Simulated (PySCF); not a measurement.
# diboron tetrafluoride (B2F4): core binding energies at several levels of theory, part 2 of 2

PySCF 2.14.0. Atoms count from 0. Earlier steps stand in the parts before.

### Step 7. Core-electron binding energies: HF, X2C

What the job is given:

```
{"job": {"kind": "xps", "xc": "HF"}, "charge": 0, "multiplicity": 1}
F     -0.698876    -1.502221     0.964731
B     -0.713983    -0.442346     0.180954
F     -1.885111    -0.082314    -0.305059
B      0.722786     0.431652    -0.193237
F      1.145622     1.428317     0.558995
F      1.451284     0.137649    -1.251313
```

With the program's defaults for keys left out, this is: delta-SCF UKS HF, pcX-2 on the ionised atom, pcseg-1 elsewhere, spin-free X2C.

Standard output:

```text
ground state, core basis on atom 0 (F), 115 functions
  cycle   1  E = -447.51388722  |g| = 8.22e-01
  cycle   2  E = -447.62245622  |g| = 4.81e-01
  cycle   3  E = -447.65794933  |g| = 6.10e-02
  cycle   4  E = -447.65903573  |g| = 1.28e-02
  cycle   5  E = -447.65911104  |g| = 2.04e-03
  cycle   6  E = -447.65911321  |g| = 5.08e-04
  cycle   7  E = -447.65911329  |g| = 2.27e-04
  E(ground) = -447.65911329 Eh
hole in F 1s of atom 0
  cycle   1  E = -421.30135298  |g| = 2.56e+00
  cycle   2  E = -421.96267877  |g| = 1.14e+00
  cycle   3  E = -422.16800098  |g| = 8.23e-02
  cycle   4  E = -422.16958832  |g| = 2.25e-02
  cycle   5  E = -422.16978922  |g| = 1.16e-02
  cycle   6  E = -422.16986304  |g| = 2.98e-03
  cycle   7  E = -422.16986978  |g| = 5.94e-04
  cycle   8  E = -422.16987018  |g| = 2.31e-04
  E(ion) = -422.16987018 Eh   <S^2> = 0.7605   hole on atom = 1.000   binding energy = 693.598 eV
ground state, core basis on atom 1 (B), 115 functions
  cycle   1  E = -447.60904536  |g| = 6.39e-02
  cycle   2  E = -447.60947779  |g| = 3.68e-02
  cycle   3  E = -447.60967487  |g| = 3.29e-03
  cycle   4  E = -447.60967738  |g| = 5.77e-04
  cycle   5  E = -447.60967748  |g| = 2.83e-04
  E(ground) = -447.60967748 Eh
hole in B 1s of atom 1
  cycle   1  E = -439.87129262  |g| = 1.14e+00
  cycle   2  E = -440.15287985  |g| = 4.20e-01
  cycle   3  E = -440.20486166  |g| = 1.70e-01
  cycle   4  E = -440.21396940  |g| = 2.70e-02
  cycle   5  E = -440.21448396  |g| = 1.15e-02
  cycle   6  E = -440.21468797  |g| = 5.26e-03
  cycle   7  E = -440.21474469  |g| = 2.14e-03
  cycle   8  E = -440.21475225  |g| = 1.07e-03
  cycle   9  E = -440.21475400  |g| = 4.13e-04
  E(ion) = -440.21475400 Eh   <S^2> = 0.7696   hole on atom = 1.000   binding energy = 201.226 eV
```

Run time: 3.5 s. Hardware: 1 thread of Arm Neoverse V2, shared host; peak memory 0.42 GiB.

Binding energies by hole, beside the orbital energy of the ground state; the difference holds orbital relaxation and, for a density functional, its self-interaction error:

```
     hole      stands for             environment  ΔSCF (eV)  −ε (eV)   ⟨S²⟩
F1s on F0  F0, F2, F4, F5    fluorine bonded to B     693.60    717.2  0.760
B1s on B1          B1, B3  boron bonded to B, 2 F     201.23    210.6  0.770
```

Each hole run stands for the others of its class of like atoms.

### Step 8. Core holes by ΔSCF: SCAN, X2C

Same as in step 7 but for these lines:

```diff
@@ -1,2 +1,2 @@
-{"job": {"kind": "xps", "xc": "HF"}, "charge": 0, "multiplicity": 1}
+{"job": {"kind": "xps", "basis": "pcX-1"}, "charge": 0, "multiplicity": 1}
 F     -0.698876    -1.502221     0.964731
```

Level: delta-SCF UKS SCAN, pcX-1 on the ionised atom, pcseg-1 elsewhere, spin-free X2C.

Standard output:

```text
ground state, core basis on atom 0 (F), 94 functions
  cycle   1  E = -449.34703316  |g| = 8.40e-01
  cycle   2  E = -449.08424169  |g| = 1.56e+00
  cycle   3  E = -449.45101780  |g| = 4.41e-02
  cycle   4  E = -449.45133028  |g| = 3.05e-02
  cycle   5  E = -449.45145012  |g| = 1.19e-02
  cycle   6  E = -449.45147247  |g| = 1.79e-03
  cycle   7  E = -449.45147418  |g| = 3.94e-04
  E(ground) = -449.43674165 Eh
hole in F 1s of atom 0
  cycle   1  E = -423.06609876  |g| = 2.57e+00
  cycle   2  E = -423.02692093  |g| = 2.08e+00
  cycle   3  E = -423.85335703  |g| = 4.77e-01
  cycle   4  E = -423.85084363  |g| = 4.71e-01
  cycle   5  E = -423.92310024  |g| = 3.62e-02
  cycle   6  E = -423.92349938  |g| = 1.57e-02
  cycle   7  E = -423.92356045  |g| = 6.72e-03
  cycle   8  E = -423.92357564  |g| = 1.11e-03
  cycle   9  E = -423.92357558  |g| = 1.76e-04
  E(ion) = -423.91564597 Eh   <S^2> = 0.7559   hole on atom = 1.000   binding energy = 694.464 eV
ground state, core basis on atom 1 (B), 94 functions
  cycle   1  E = -449.45534711  |g| = 3.38e-02
  cycle   2  E = -449.45511100  |g| = 4.81e-02
  cycle   3  E = -449.45546402  |g| = 8.72e-03
  cycle   4  E = -449.45547666  |g| = 3.08e-03
  cycle   5  E = -449.45547757  |g| = 8.59e-04
  cycle   6  E = -449.45547798  |g| = 8.79e-05
  E(ground) = -449.43902280 Eh
hole in B 1s of atom 1
  cycle   1  E = -441.73042170  |g| = 1.15e+00
  cycle   2  E = -439.55641949  |g| = 2.06e+00
  cycle   3  E = -441.84638231  |g| = 8.15e-01
  cycle   4  E = -442.04723069  |g| = 2.74e-01
  cycle   5  E = -442.07534621  |g| = 1.59e-01
  cycle   6  E = -442.08333281  |g| = 5.58e-02
  cycle   7  E = -442.08432099  |g| = 1.09e-02
  cycle   8  E = -442.08436692  |g| = 3.29e-03
  cycle   9  E = -442.08436573  |g| = 3.99e-03
  cycle  10  E = -442.08437113  |g| = 8.19e-04
  cycle  11  E = -442.08437089  |g| = 2.02e-04
  E(ion) = -442.07126950 Eh   <S^2> = 0.7666   hole on atom = 1.000   binding energy = 200.487 eV
```

It took 3.9 s on 1 thread of Arm Neoverse V2, shared host; peak memory 0.42 GiB.

The holes in one table. −ε is the ground-state orbital energy:

```
     hole      stands for             environment  ΔSCF (eV)  −ε (eV)   ⟨S²⟩
F1s on F0  F0, F2, F4, F5    fluorine bonded to B     694.46    667.5  0.756
B1s on B1          B1, B3  boron bonded to B, 2 F     200.49    183.3  0.767
```

Each hole run stands for the others of its class of like atoms.

### Step 9. X-ray photoelectron lines: SCAN, X2C

Same as in step 8 but for these lines:

```diff
@@ -1,2 +1,2 @@
-{"job": {"kind": "xps", "basis": "pcX-1"}, "charge": 0, "multiplicity": 1}
+{"job": {"kind": "xps", "basis": "def2-TZVP"}, "charge": 0, "multiplicity": 1}
 F     -0.698876    -1.502221     0.964731
```

Method: delta-SCF UKS SCAN, def2-TZVP on the ionised atom, pcseg-1 elsewhere, spin-free X2C.

Standard output:

```text
ground state, core basis on atom 0 (F), 101 functions
  cycle   1  E = -449.40607119  |g| = 8.41e-01
  cycle   2  E = -449.12835475  |g| = 1.59e+00
  cycle   3  E = -449.51224517  |g| = 5.35e-02
  cycle   4  E = -449.51247860  |g| = 4.92e-02
  cycle   5  E = -449.51282834  |g| = 8.10e-03
  cycle   6  E = -449.51284096  |g| = 1.78e-03
  cycle   7  E = -449.51284142  |g| = 1.19e-03
  cycle   8  E = -449.51284246  |g| = 2.04e-04
  E(ground) = -449.49752163 Eh
hole in F 1s of atom 0
  cycle   1  E = -423.12001121  |g| = 2.46e+00
  cycle   2  E = -423.11838230  |g| = 1.84e+00
  cycle   3  E = -423.88354294  |g| = 5.11e-01
  cycle   4  E = -423.90306448  |g| = 4.41e-01
  cycle   5  E = -423.96577058  |g| = 3.99e-02
  cycle   6  E = -423.96626740  |g| = 1.47e-02
  cycle   7  E = -423.96631999  |g| = 6.52e-03
  cycle   8  E = -423.96633509  |g| = 1.21e-03
  cycle   9  E = -423.96633435  |g| = 1.44e-04
  E(ion) = -423.95855624 Eh   <S^2> = 0.7557   hole on atom = 1.000   binding energy = 694.951 eV
ground state, core basis on atom 1 (B), 101 functions
  cycle   1  E = -449.47737268  |g| = 1.09e-01
  cycle   2  E = -449.47344719  |g| = 1.91e-01
  cycle   3  E = -449.47914807  |g| = 9.24e-03
  cycle   4  E = -449.47915848  |g| = 5.16e-03
  cycle   5  E = -449.47916591  |g| = 9.13e-04
  cycle   6  E = -449.47916341  |g| = 1.83e-04
  E(ground) = -449.46262446 Eh
hole in B 1s of atom 1
  cycle   1  E = -441.75343404  |g| = 1.13e+00
  cycle   2  E = -439.65504101  |g| = 1.95e+00
  cycle   3  E = -441.84448480  |g| = 8.40e-01
  cycle   4  E = -442.05702834  |g| = 2.84e-01
  cycle   5  E = -442.08861633  |g| = 1.66e-01
  cycle   6  E = -442.09783813  |g| = 5.97e-02
  cycle   7  E = -442.09895456  |g| = 1.12e-02
  cycle   8  E = -442.09900502  |g| = 3.23e-03
  cycle   9  E = -442.09900553  |g| = 3.84e-03
  cycle  10  E = -442.09901069  |g| = 6.83e-04
  cycle  11  E = -442.09900990  |g| = 1.72e-04
  E(ion) = -442.08640211 Eh   <S^2> = 0.7638   hole on atom = 1.000   binding energy = 200.717 eV
```

Run time: 4.6 s. Hardware: 1 thread of Arm Neoverse V2, shared host; peak memory 0.42 GiB.

Binding energies by hole, beside the orbital energy of the ground state; the difference holds orbital relaxation and, for a density functional, its self-interaction error:

```
     hole      stands for             environment  ΔSCF (eV)  −ε (eV)   ⟨S²⟩
F1s on F0  F0, F2, F4, F5    fluorine bonded to B     694.95    667.8  0.756
B1s on B1          B1, B3  boron bonded to B, 2 F     200.72    183.3  0.764
```

Each hole run stands for the others of its class of like atoms.

### Step 10. Core-electron binding energies: SCAN, non-relativistic

Same as in step 9 but for these lines:

```diff
@@ -1,2 +1,2 @@
-{"job": {"kind": "xps", "basis": "def2-TZVP"}, "charge": 0, "multiplicity": 1}
+{"job": {"kind": "xps", "x2c": false}, "charge": 0, "multiplicity": 1}
 F     -0.698876    -1.502221     0.964731
```

Level: delta-SCF UKS SCAN, pcX-2 on the ionised atom, pcseg-1 elsewhere, non-relativistic.

Standard output:

```text
ground state, core basis on atom 0 (F), 115 functions
  cycle   1  E = -449.06583850  |g| = 8.30e-01
  cycle   2  E = -448.79975606  |g| = 1.57e+00
  cycle   3  E = -449.16809229  |g| = 5.22e-02
  cycle   4  E = -449.16822307  |g| = 5.28e-02
  cycle   5  E = -449.16861492  |g| = 8.97e-03
  cycle   6  E = -449.16863031  |g| = 2.15e-03
  cycle   7  E = -449.16863201  |g| = 1.15e-03
  cycle   8  E = -449.16863198  |g| = 2.32e-04
  E(ground) = -449.15347105 Eh
hole in F 1s of atom 0
  cycle   1  E = -422.80127849  |g| = 2.57e+00
  cycle   2  E = -422.77030874  |g| = 2.11e+00
  cycle   3  E = -423.60625557  |g| = 4.68e-01
  cycle   4  E = -423.59753761  |g| = 4.78e-01
  cycle   5  E = -423.67164870  |g| = 3.65e-02
  cycle   6  E = -423.67203764  |g| = 1.82e-02
  cycle   7  E = -423.67211909  |g| = 7.81e-03
  cycle   8  E = -423.67213966  |g| = 1.26e-03
  cycle   9  E = -423.67213897  |g| = 2.09e-04
  E(ion) = -423.66419470 Eh   <S^2> = 0.7563   hole on atom = 1.000   binding energy = 693.599 eV
ground state, core basis on atom 1 (B), 115 functions
  cycle   1  E = -449.12886297  |g| = 1.17e-01
  cycle   2  E = -449.12477020  |g| = 1.96e-01
  cycle   3  E = -449.13078722  |g| = 1.11e-02
  cycle   4  E = -449.13079052  |g| = 1.03e-02
  cycle   5  E = -449.13080950  |g| = 1.59e-03
  cycle   6  E = -449.13080837  |g| = 2.02e-04
  E(ground) = -449.11451372 Eh
hole in B 1s of atom 1
  cycle   1  E = -441.40517389  |g| = 1.15e+00
  cycle   2  E = -439.20438255  |g| = 2.10e+00
  cycle   3  E = -441.53141728  |g| = 8.04e-01
  cycle   4  E = -441.72702275  |g| = 2.71e-01
  cycle   5  E = -441.75399388  |g| = 1.54e-01
  cycle   6  E = -441.76134776  |g| = 5.41e-02
  cycle   7  E = -441.76227502  |g| = 1.11e-02
  cycle   8  E = -441.76232268  |g| = 3.73e-03
  cycle   9  E = -441.76232005  |g| = 4.51e-03
  cycle  10  E = -441.76232817  |g| = 8.57e-04
  cycle  11  E = -441.76232868  |g| = 2.38e-04
  E(ion) = -441.74919076 Eh   <S^2> = 0.7679   hole on atom = 1.000   binding energy = 200.421 eV
```

Run time: 5 s. Hardware: 1 thread of Arm Neoverse V2, shared host; peak memory 0.42 GiB.

The holes in one table. −ε is the ground-state orbital energy:

```
     hole      stands for             environment  ΔSCF (eV)  −ε (eV)   ⟨S²⟩
F1s on F0  F0, F2, F4, F5    fluorine bonded to B     693.60    667.1  0.756
B1s on B1          B1, B3  boron bonded to B, 2 F     200.42    183.3  0.768
```

Each hole run stands for the others of its class of like atoms.

### Step 11. Results

The summary covers parts 1 to 2.

| quantity | value |
| --- | --- |
| point group | D2d |
| rotational constants (main isotopes) | 5.28, 2.05, 2.03 GHz |
| F1s binding energies, SCAN/pcX-2 | F0 694.24 eV |
| B1s binding energies, SCAN/pcX-2 | B1 200.46 eV |
| F1s binding energies, B3LYP/pcX-2 | F0 693.97 eV |
| B1s binding energies, B3LYP/pcX-2 | B1 200.83 eV |
| F1s binding energies, PBE0/pcX-2 | F0 693.37 eV |
| B1s binding energies, PBE0/pcX-2 | B1 200.17 eV |
| F1s binding energies, PBE/pcX-2 | F0 693.02 eV |
| B1s binding energies, PBE/pcX-2 | B1 199.40 eV |
| F1s binding energies, HF/pcX-2 | F0 693.60 eV |
| B1s binding energies, HF/pcX-2 | B1 201.23 eV |
| F1s binding energies, SCAN/pcX-1 | F0 694.46 eV |
| B1s binding energies, SCAN/pcX-1 | B1 200.49 eV |
| F1s binding energies, SCAN/def2-TZVP | F0 694.95 eV |
| B1s binding energies, SCAN/def2-TZVP | B1 200.72 eV |
| F1s binding energies, SCAN/pcX-2, non-relativistic | F0 693.60 eV |
| B1s binding energies, SCAN/pcX-2, non-relativistic | B1 200.42 eV |

What this shows: Single values in the summary come from the first run of each kind that ended normally (SCAN/pcX-2), which need not be the best level. Relaxing lowered the energy by 0.074 eV in 7 steps; the close pair that moved most is B1–B3, from 1.757 to 1.723 Å.
